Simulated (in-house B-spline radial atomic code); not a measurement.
# Fr in a hard spherical wall

Aim: energy and levels of Fr squeezed by an impenetrable sphere of shrinking radius. More than one configuration is followed.

Method: non-relativistic LDA (Slater, VWN5), spherical fractional occupations, point nucleus, basis-set limit. Code: in-house B-spline radial atomic code version 1.

### Step 1. What is computed

| Property | Result |
| --- | --- |
| element | francium (Z = 87) |
| charge | 0 |
| electrons | 87 |
| configuration | [Rn] 7s1 |
| Hamiltonian | non-relativistic |
| nucleus | point |

The outer shells:

[Rn] 7s1
```
[Rn] core
7s [↑ ]
```

The boxes only draw the filling; these runs are spin-restricted and spherical.

Input settings:

```ini
Z = 87
electrons = 87.0
configuration = [Rn] 7s1
hamiltonian = nr
method = lda,vwn
spin_polarised = False
```

The reference is known from an earlier run: -22470.319654 hartree in all. Up to eight levels, counted from the top:

```
orbital  occupation  energy (eV)  <r> (bohr)
     4d          10      -566.34      0.3946
     4f          14      -273.49      0.3898
     5s           2      -177.13      0.8396
     5p           6      -135.33      0.8851
     5d          10      -64.246       1.022
     6s           2      -22.908       1.979
     6p           6      -12.686       2.309
     7s           1       -2.073       6.000
```

### Step 2. Wall at 8.56 bohr, configuration [Rn] 7s1

Settings: those of step 1 with these lines changed.

```diff
@@ -6 +6,2 @@
 spin_polarised = False
+wall_radius = 8.56
```

From the run's result record (rounded, not every field):

```text
{
  "status": "converged",
  "iterations": 10,
  "energy [hartree]": {"total": -22470.2919773, "kinetic": 22463.700073, "nuclear": -53385.2225173, "coulomb": 8840.03476408, "xc": -388.80429708},
  "orbitals [hartree, bohr; first row names the columns]": [
    ["name", "occ", "eps", "<r>"],
    ["1s", 2.0, -3283.2316, 0.017397],
    ["2s", 2.0, -561.69866, 0.072972],
    ["2p", 6.0, -542.38245, 0.061565],
    ["3s", 2.0, -137.92785, 0.18261],
    ["3p", 6.0, -128.57536, 0.17341],
    ["3d", 10.0, -111.05344, 0.15063],
    ["4s", 2.0, -32.829286, 0.39447],
    ["4p", 6.0, -28.616405, 0.39521],
    ["4d", 10.0, -20.780738, 0.39465],
    ["5s", 2.0, -6.4780201, 0.83958],
    ["5p", 6.0, -4.9418191, 0.88512],
    ["4f", 14.0, -10.018925, 0.38977],
    ["5d", 10.0, -2.3296457, 1.0223],
    ["6s", 2.0, -0.81169197, 1.9814],
    ["6p", 6.0, -0.43713497, 2.3184],
    ["7s", 1.0, -0.032646286, 4.8051]
  ],
  "sum_r [bohr^k]": {"-1": 613.6232, "1": 55.91675, "2": 95.44718},
  "pressure [GPa]": 0.5860608,
  "energy_minus_base [hartree]": 0.0276764396
}
```

Wall time 0.04 s (1 thread, shared host).

energy_minus_base is the energy less that of the reference run. pressure is −dE/dV on the wall, from the slope of the orbitals there.

### Step 3. Wall at 3.7 bohr, configuration [Rn] 7s1

Settings: those of step 2 with these lines changed.

```diff
@@ -6,2 +6,2 @@
 spin_polarised = False
-wall_radius = 8.56
+wall_radius = 3.7
```

Result record:

```text
{
  "status": "converged",
  "iterations": 8,
  "energy [hartree]": {"total": -22468.2695162, "kinetic": 22471.7367444, "nuclear": -53434.1846069, "coulomb": 8883.78070558, "xc": -389.602359216},
  "orbitals [hartree, bohr; first row names the columns]": [
    ["name", "occ", "eps", "<r>"],
    ["1s", 2.0, -3282.6776, 0.017397],
    ["2s", 2.0, -561.15696, 0.072973],
    ["2p", 6.0, -541.83925, 0.061565],
    ["3s", 2.0, -137.39225, 0.18261],
    ["3p", 6.0, -128.03925, 0.17341],
    ["3d", 10.0, -110.51675, 0.15064],
    ["4s", 2.0, -32.301593, 0.39452],
    ["4p", 6.0, -28.088779, 0.39526],
    ["4d", 10.0, -20.253324, 0.39473],
    ["5s", 2.0, -5.9789907, 0.84122],
    ["5p", 6.0, -4.4468311, 0.88776],
    ["4f", 14.0, -9.4917499, 0.38996],
    ["5d", 10.0, -1.8491212, 1.0315],
    ["6s", 2.0, -0.41713674, 1.9063],
    ["6p", 6.0, -0.012302401, 2.0466],
    ["7s", 1.0, 1.3914294, 2.2947]
  ],
  "sum_r [bohr^k]": {"-1": 614.186, "1": 51.74077, "2": 66.58253},
  "pressure [GPa]": 474.123,
  "energy_minus_base [hartree]": 2.05013755
}
```

It took 0.03 s on 1 thread, shared host.

### Step 4. Wall at 1.66 bohr, configuration [Rn] 7s1

Settings: those of step 3 with these lines changed.

```diff
@@ -6,2 +6,2 @@
 spin_polarised = False
-wall_radius = 3.7
+wall_radius = 1.66
```

Result record:

```text
{
  "status": "converged",
  "iterations": 9,
  "energy [hartree]": {"total": -22391.1837261, "kinetic": 22714.974131, "nuclear": -54011.0944819, "coulomb": 9304.44938001, "xc": -399.512755185},
  "orbitals [hartree, bohr; first row names the columns]": [
    ["name", "occ", "eps", "<r>"],
    ["1s", 2.0, -3276.2067, 0.017397],
    ["2s", 2.0, -555.07948, 0.072988],
    ["2p", 6.0, -535.69585, 0.061582],
    ["3s", 2.0, -131.69415, 0.18275],
    ["3p", 6.0, -122.31404, 0.17357],
    ["3d", 10.0, -104.73601, 0.15081],
    ["4s", 2.0, -27.035296, 0.39686],
    ["4p", 6.0, -22.825302, 0.39812],
    ["4d", 10.0, -14.996425, 0.39911],
    ["5s", 2.0, -1.9088389, 0.85081],
    ["5p", 6.0, -0.40191597, 0.88068],
    ["4f", 14.0, -4.2543843, 0.40028],
    ["5d", 10.0, 2.2829956, 0.93584],
    ["6s", 2.0, 7.3744414, 1.0343],
    ["6p", 6.0, 8.5967765, 1.0207],
    ["7s", 1.0, 21.439546, 0.98362]
  ],
  "sum_r [bohr^k]": {"-1": 620.8172, "1": 41.76311, "2": 33.50509},
  "pressure [GPa]": 169328.7,
  "energy_minus_base [hartree]": 79.1359277
}
```

It took 0.04 s on 1 thread, shared host.

### Step 5. Wall at 8.56 bohr, configuration [Kr] 4d10 4f14 5s2 5p5 5d10 5f1 6s2 6p6 7s1

Input settings:

```ini
Z = 87
electrons = 87.0
configuration = [Kr] 4d10 4f14 5s2 5p5 5d10 5f1 6s2 6p6 7s1
hamiltonian = nr
method = lda,vwn
spin_polarised = False
wall_radius = 8.56
```

Result record:

```text
{
  "status": "converged",
  "iterations": 9,
  "energy [hartree]": {"total": -22465.0998592, "kinetic": 22458.5329894, "nuclear": -53349.6149226, "coulomb": 8814.24921052, "xc": -388.267136584},
  "orbitals [hartree, bohr; first row names the columns]": [
    ["name", "occ", "eps", "<r>"],
    ["1s", 2.0, -3283.6358, 0.017397],
    ["2s", 2.0, -562.0684, 0.072971],
    ["2p", 6.0, -542.75737, 0.061564],
    ["3s", 2.0, -138.27947, 0.1826],
    ["3p", 6.0, -128.92828, 0.1734],
    ["3d", 10.0, -111.40767, 0.15063],
    ["4s", 2.0, -33.169099, 0.39439],
    ["4p", 6.0, -28.956116, 0.3951],
    ["4d", 10.0, -21.119786, 0.39448],
    ["4f", 14.0, -10.356189, 0.38935],
    ["5s", 2.0, -6.7381574, 0.83517],
    ["5p", 5.0, -5.1909288, 0.87886],
    ["5d", 10.0, -2.5478097, 1.0073],
    ["5f", 1.0, 0.087166344, 2.5101],
    ["6s", 2.0, -0.88806055, 1.9324],
    ["6p", 6.0, -0.49452813, 2.2391],
    ["7s", 1.0, -0.045320618, 4.7332]
  ],
  "sum_r [bohr^k]": {"-1": 613.214, "1": 56.69783, "2": 98.99086},
  "pressure [GPa]": 0.6293256,
  "energy_minus_base [hartree]": 5.21979451
}
```

It took 0.04 s on 1 thread, shared host.

### Step 6. Wall at 3.7 bohr, configuration [Kr] 4d10 4f14 5s2 5p5 5d10 5f1 6s2 6p6 7s1

Settings: those of step 5 with these lines changed.

```diff
@@ -6,2 +6,2 @@
 spin_polarised = False
-wall_radius = 8.56
+wall_radius = 3.7
```

Result record:

```text
{
  "status": "converged",
  "iterations": 8,
  "energy [hartree]": {"total": -22463.0944932, "kinetic": 22466.5060419, "nuclear": -53402.6527841, "coulomb": 8862.19806146, "xc": -389.145812442},
  "orbitals [hartree, bohr; first row names the columns]": [
    ["name", "occ", "eps", "<r>"],
    ["1s", 2.0, -3283.0341, 0.017397],
    ["2s", 2.0, -561.47566, 0.072971],
    ["2p", 6.0, -542.16371, 0.061564],
    ["3s", 2.0, -137.6903, 0.18261],
    ["3p", 6.0, -128.33872, 0.1734],
    ["3d", 10.0, -110.81772, 0.15063],
    ["4s", 2.0, -32.588785, 0.39443],
    ["4p", 6.0, -28.375875, 0.39515],
    ["4d", 10.0, -20.539714, 0.39456],
    ["4f", 14.0, -9.7760192, 0.38955],
    ["5s", 2.0, -6.1875077, 0.83698],
    ["5p", 5.0, -4.6447619, 0.88174],
    ["5d", 10.0, -2.0172668, 1.0168],
    ["5f", 1.0, 0.59237437, 1.6819],
    ["6s", 2.0, -0.46484988, 1.8837],
    ["6p", 6.0, -0.051073709, 2.0258],
    ["7s", 1.0, 1.3501919, 2.3007]
  ],
  "sum_r [bohr^k]": {"-1": 613.8236, "1": 52.17706, "2": 67.81741},
  "pressure [GPa]": 471.1327,
  "energy_minus_base [hartree]": 7.22516057
}
```

Run time: 0.07 s. Hardware: 1 thread, shared host.

### Step 7. Wall at 1.66 bohr, configuration [Kr] 4d10 4f14 5s2 5p5 5d10 5f1 6s2 6p6 7s1

Settings: those of step 6 with these lines changed.

```diff
@@ -6,2 +6,2 @@
 spin_polarised = False
-wall_radius = 3.7
+wall_radius = 1.66
```

Result record:

```text
{
  "status": "converged",
  "iterations": 9,
  "energy [hartree]": {"total": -22385.0563064, "kinetic": 22713.2734489, "nuclear": -53996.4879669, "coulomb": 9297.51627074, "xc": -399.358059156},
  "orbitals [hartree, bohr; first row names the columns]": [
    ["name", "occ", "eps", "<r>"],
    ["1s", 2.0, -3276.3664, 0.017397],
    ["2s", 2.0, -555.19098, 0.072986],
    ["2p", 6.0, -535.81562, 0.06158],
    ["3s", 2.0, -131.7749, 0.18275],
    ["3p", 6.0, -122.39624, 0.17357],
    ["3d", 10.0, -104.82007, 0.15081],
    ["4s", 2.0, -27.127568, 0.39687],
    ["4p", 6.0, -22.917622, 0.39812],
    ["4d", 10.0, -15.087912, 0.39909],
    ["4f", 14.0, -4.3411076, 0.4002],
    ["5s", 2.0, -1.9658307, 0.84944],
    ["5p", 5.0, -0.45537535, 0.8792],
    ["5d", 10.0, 2.2361372, 0.93425],
    ["5f", 1.0, 5.6793126, 0.99479],
    ["6s", 2.0, 7.3358672, 1.0347],
    ["6p", 6.0, 8.5565597, 1.0212],
    ["7s", 1.0, 21.395542, 0.98383]
  ],
  "sum_r [bohr^k]": {"-1": 620.6493, "1": 41.85379, "2": 33.69222},
  "pressure [GPa]": 171593.3,
  "energy_minus_base [hartree]": 85.2633474
}
```

Run time: 0.03 s. Hardware: 1 thread, shared host.

### Step 8. Wall at 8.56 bohr, configuration [Xe] 4f14 5d10 6s2 6p5 7s1 7f1

Input settings:

```ini
Z = 87
electrons = 87.0
configuration = [Xe] 4f14 5d10 6s2 6p5 7s1 7f1
hamiltonian = nr
method = lda,vwn
spin_polarised = False
wall_radius = 8.56
```

Result record:

```text
{
  "status": "converged",
  "iterations": 9,
  "energy [hartree]": {"total": -22469.2163778, "kinetic": 22463.7997359, "nuclear": -53374.2461753, "coulomb": 8829.89009268, "xc": -388.660031034},
  "orbitals [hartree, bohr; first row names the columns]": [
    ["name", "occ", "eps", "<r>"],
    ["1s", 2.0, -3283.3573, 0.017397],
    ["2s", 2.0, -561.81977, 0.072972],
    ["2p", 6.0, -542.50441, 0.061565],
    ["3s", 2.0, -138.04556, 0.18261],
    ["3p", 6.0, -128.69323, 0.17341],
    ["3d", 10.0, -111.17158, 0.15063],
    ["4s", 2.0, -32.947607, 0.39447],
    ["4p", 6.0, -28.734735, 0.3952],
    ["4d", 10.0, -20.899009, 0.39465],
    ["5s", 2.0, -6.5959412, 0.83971],
    ["5p", 6.0, -5.0600754, 0.8853],
    ["4f", 14.0, -10.136801, 0.38977],
    ["5d", 10.0, -2.4487345, 1.0224],
    ["6s", 2.0, -0.92101368, 1.9593],
    ["6p", 5.0, -0.5369766, 2.2633],
    ["7s", 1.0, -0.072929217, 4.6648],
    ["7f", 1.0, 0.5619512, 4.696]
  ],
  "sum_r [bohr^k]": {"-1": 613.4971, "1": 57.83688, "2": 113.0265},
  "pressure [GPa]": 4.9345,
  "energy_minus_base [hartree]": 1.10327595
}
```

Run time: 0.04 s. Hardware: 1 thread, shared host.

### Step 9. Wall at 3.7 bohr, configuration [Xe] 4f14 5d10 6s2 6p5 7s1 7f1

Settings: those of step 8 with these lines changed.

```diff
@@ -6,2 +6,2 @@
 spin_polarised = False
-wall_radius = 8.56
+wall_radius = 3.7
```

Result record:

```text
{
  "status": "converged",
  "iterations": 9,
  "energy [hartree]": {"total": -22464.2583669, "kinetic": 22475.470981, "nuclear": -53437.2201412, "coulomb": 8887.15721532, "xc": -389.666422067},
  "orbitals [hartree, bohr; first row names the columns]": [
    ["name", "occ", "eps", "<r>"],
    ["1s", 2.0, -3282.6404, 0.017397],
    ["2s", 2.0, -561.10663, 0.072972],
    ["2p", 6.0, -541.79143, 0.061565],
    ["3s", 2.0, -137.33312, 0.18261],
    ["3p", 6.0, -127.98031, 0.17341],
    ["3d", 10.0, -110.45804, 0.15064],
    ["4s", 2.0, -32.253963, 0.39456],
    ["4p", 6.0, -28.041241, 0.39531],
    ["4d", 10.0, -20.20567, 0.3948],
    ["5s", 2.0, -5.9517469, 0.84231],
    ["5p", 6.0, -4.4222909, 0.88932],
    ["4f", 14.0, -9.4424874, 0.39014],
    ["5d", 10.0, -1.8321599, 1.0353],
    ["6s", 2.0, -0.42626684, 1.909],
    ["6p", 5.0, -0.022179759, 2.0486],
    ["7s", 1.0, 1.3833691, 2.2965],
    ["7f", 1.0, 3.9906228, 2.0612]
  ],
  "sum_r [bohr^k]": {"-1": 614.2209, "1": 51.82541, "2": 67.35834},
  "pressure [GPa]": 832.1458,
  "energy_minus_base [hartree]": 6.06128684
}
```

Run time: 0.04 s. Hardware: 1 thread, shared host.

### Step 10. Wall at 1.66 bohr, configuration [Xe] 4f14 5d10 6s2 6p5 7s1 7f1

Settings: those of step 9 with these lines changed.

```diff
@@ -6,2 +6,2 @@
 spin_polarised = False
-wall_radius = 3.7
+wall_radius = 1.66
```

Result record:

```text
{
  "status": "converged",
  "iterations": 9,
  "energy [hartree]": {"total": -22372.2764842, "kinetic": 22730.2105981, "nuclear": -54015.8910967, "coulomb": 9313.03694164, "xc": -399.632927262},
  "orbitals [hartree, bohr; first row names the columns]": [
    ["name", "occ", "eps", "<r>"],
    ["1s", 2.0, -3276.1388, 0.017397],
    ["2s", 2.0, -554.9409, 0.072986],
    ["2p", 6.0, -535.56971, 0.061579],
    ["3s", 2.0, -131.52987, 0.18277],
    ["3p", 6.0, -122.14927, 0.17358],
    ["3d", 10.0, -104.56741, 0.15082],
    ["4s", 2.0, -26.929515, 0.39706],
    ["4p", 6.0, -22.720115, 0.39835],
    ["4d", 10.0, -14.891107, 0.39946],
    ["5s", 2.0, -1.868252, 0.85206],
    ["5p", 6.0, -0.36428021, 0.88199],
    ["4f", 14.0, -4.1440518, 0.40119],
    ["5d", 10.0, 2.3158072, 0.93717],
    ["6s", 2.0, 7.4059756, 1.034],
    ["6p", 5.0, 8.6299194, 1.0203],
    ["7s", 1.0, 21.472165, 0.98352],
    ["7f", 1.0, 27.542139, 0.91363]
  ],
  "sum_r [bohr^k]": {"-1": 620.8723, "1": 41.6953, "2": 33.39577},
  "pressure [GPa]": 186805.4,
  "energy_minus_base [hartree]": 98.0431695
}
```

It took 0.03 s on 1 thread, shared host.

### Step 11. Results against the radius

| configuration | radius (bohr) | energy above the free system (eV) | pressure (GPa) | highest level (eV) |
| --- | --- | --- | --- | --- |
| [Rn] 7s1 | 8.56 | 0.753 | 0.586 | -0.888 (7s) |
| [Rn] 7s1 | 3.7 | 55.787 | 474 | 37.863 (7s) |
| [Rn] 7s1 | 1.66 | 2153.40 | 169329 | 583.40 (7s) |
| [Kr] 4d10 4f14 5s2 5p5 5d10 5f1 6s2 6p6 7s1 | 8.56 | 142.04 | 0.629 | 2.372 (5f) |
| [Kr] 4d10 4f14 5s2 5p5 5d10 5f1 6s2 6p6 7s1 | 3.7 | 196.61 | 471 | 36.741 (7s) |
| [Kr] 4d10 4f14 5s2 5p5 5d10 5f1 6s2 6p6 7s1 | 1.66 | 2320.13 | 171593 | 582.20 (7s) |
| [Xe] 4f14 5d10 6s2 6p5 7s1 7f1 | 8.56 | 30.022 | 4.93 | 15.291 (7f) |
| [Xe] 4f14 5d10 6s2 6p5 7s1 7f1 | 3.7 | 164.94 | 832 | 108.59 (7f) |
| [Xe] 4f14 5d10 6s2 6p5 7s1 7f1 | 1.66 | 2667.89 | 186805 | 749.46 (7f) |

**Reading.** For [Rn] 7s1 the energy above the free reference is 0.753 eV at 8.56 bohr and 2153.40 eV at 1.66 bohr, where the electrons press on it with 169329 GPa. Its highest level passes zero between 8.56 and 3.7 bohr; in smaller spheres the level is positive, pushed up by confinement, and the wall keeps the electron in. Of [Rn] 7s1 and [Kr] 4d10 4f14 5s2 5p5 5d10 5f1 6s2 6p6 7s1, the first stays lower at every radius that both share. At 1.66 bohr the lowest of all 3 is [Rn] 7s1. A hard wall is a crude model of an atom's surroundings.
